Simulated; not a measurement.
Task: a geometry optimisation of C2H7BSi, SMILES [SiH3]B1CC1, with the Python package of the program (0.2.0). Give the script and its output. Use: PBE0, cc-pVDZ basis, multiplicity 1.

```xyz
11

Si   -0.8793    1.4850   -0.8137
B    -0.0263    0.0160   -0.0177
C     0.2933   -0.9463    1.2106
C     1.0425   -1.2404   -0.0649
H    -1.7737    1.0500   -1.9474
H    -1.7623    2.2126    0.1838
H     0.0975    2.4796   -1.3386
H    -0.4795   -1.5918    1.5049
H     0.9760   -0.4456    2.0278
H     0.5497   -2.1106   -0.5980
H     2.0275   -0.9654   -0.1263
```

Script `opt.py`:
```python
'''Relax the C2H7BSi molecule.'''

import dft as az
import numpy as np

GEOMETRY = '''
Si   -0.87930    1.48500   -0.81370
B    -0.02630    0.01600   -0.01770
C     0.29330   -0.94630    1.21060
C     1.04250   -1.24040   -0.06490
H    -1.77370    1.05000   -1.94740
H    -1.76230    2.21260    0.18380
H     0.09750    2.47960   -1.33860
H    -0.47950   -1.59180    1.50490
H     0.97600   -0.44560    2.02780
H     0.54970   -2.11060   -0.59800
H     2.02750   -0.96540   -0.12630
'''

geometry = az.Crystal.molecule()
for line in GEOMETRY.strip().splitlines():
    symbol, *xyz = line.split()
    geometry = geometry.atom(symbol, [float(v) for v in xyz])

calc = (
    geometry.calculation()
    .basis(gaussian='cc-pVDZ')
    .functional('pbe0')
    .accuracy('medium')
    .scf(lower_state_search='standard')
)
symbols = [site.symbol for site in geometry.cartesian_sites]
start = np.array([site.position_ang for site in geometry.cartesian_sites], dtype=float)
def progress(event):
    if event['event'] == 'relax_step':
        row = event['data']
        print(f'step {row["step"]:3d}  E = {row["lagrangian_ev"]:.6f} eV  max force {row["allowed_force_max_ev_ang"]:.4f} eV/A')


data = calc.relax(force_tolerance=0.005, max_steps=100).session().plan().execute(on_event=progress).report
end = np.array(data['positions_ang'])

for key in ('converged', 'free_energy_ev', 'reference_energy_ev', 'n_frozen', 'n_occupied', 'n_virtual'):
    print(f'{key:22s} {data[key]}')

print('bond        before    after (A)')
for i, j in [(0, 1), (0, 4), (0, 5), (0, 6), (1, 2), (1, 3), (2, 3), (2, 7), (2, 8), (3, 9), (3, 10)]:
    d0, d1 = (np.linalg.norm(xyz[i] - xyz[j]) for xyz in (start, end))
    print(f'{symbols[i]}{i}-{symbols[j]}{j}'.ljust(10), f'{d0:8.4f} {d1:8.4f}')
with open('c2h7bsi_opt.xyz', 'w') as handle:
    handle.write(f'{len(symbols)}\nrelaxed C2H7BSi\n')
    handle.writelines(f'{s:2s} {x:11.6f} {y:11.6f} {z:11.6f}\n' for s, (x, y, z) in zip(symbols, end))
```

```console
$ python opt.py
step   1  E = -10732.588706 eV  max force 5.3167 eV/A
step   2  E = -10733.147659 eV  max force 1.7144 eV/A
step   3  E = -10733.229796 eV  max force 0.6064 eV/A
step   4  E = -10733.224532 eV  max force 0.4541 eV/A
step   5  E = -10733.264129 eV  max force 0.0695 eV/A
step   6  E = -10733.266542 eV  max force 0.0287 eV/A
step   7  E = -10733.266667 eV  max force 0.0079 eV/A
step   8  E = -10733.266687 eV  max force 0.0056 eV/A
step   9  E = -10733.266688 eV  max force 0.0049 eV/A
converged              True
free_energy_ev         -10733.266718664221
reference_energy_ev    -10733.266718664221
n_frozen               0
n_occupied             [19, 19]
n_virtual              [76, 76]
bond        before    after (A)
Si0-B1       1.8759   1.9938
Si0-H4       1.5081   1.5032
Si0-H5       1.5179   1.5002
Si0-H6       1.4896   1.5029
B1-C2        1.5928   1.5414
B1-C3        1.6502   1.5438
C2-C3        1.5082   1.5265
C2-H7        1.0490   1.0956
C2-H8        1.1767   1.0956
C3-H9        1.1333   1.0955
C3-H10       1.0245   1.0955
```

`c2h7bsi_opt.xyz`, as written:
```text
11
relaxed C2H7BSi
Si   -0.921461    1.533124   -0.803144
B    -0.000145   -0.013853    0.053243
C     0.310066   -0.930400    1.253096
C     0.972403   -1.203555   -0.094833
H    -1.763393    1.026232   -1.940543
H    -1.805565    2.321496    0.117369
H     0.107288    2.465645   -1.378224
H    -0.460900   -1.625557    1.603425
H     0.931815   -0.543596    2.068070
H     0.650782   -2.084059   -0.661805
H     2.044510   -1.002376   -0.196153
```

Caveats:
- These settings explore the input space; basis and method may be short of convergence.
- The end point is the stationary point reached from this start; no frequency run checks that it is a minimum, and the basis set is modest.
- Wall time of the script: 48 s on 1 thread of Intel(R) Xeon(R) Platinum 8259CL CPU @ 2.50GHz (Skylake/Cascade Lake), on a shared host, peak memory 0.27 GiB.

(Lines on the test bed's own set-up are left out of the output.)
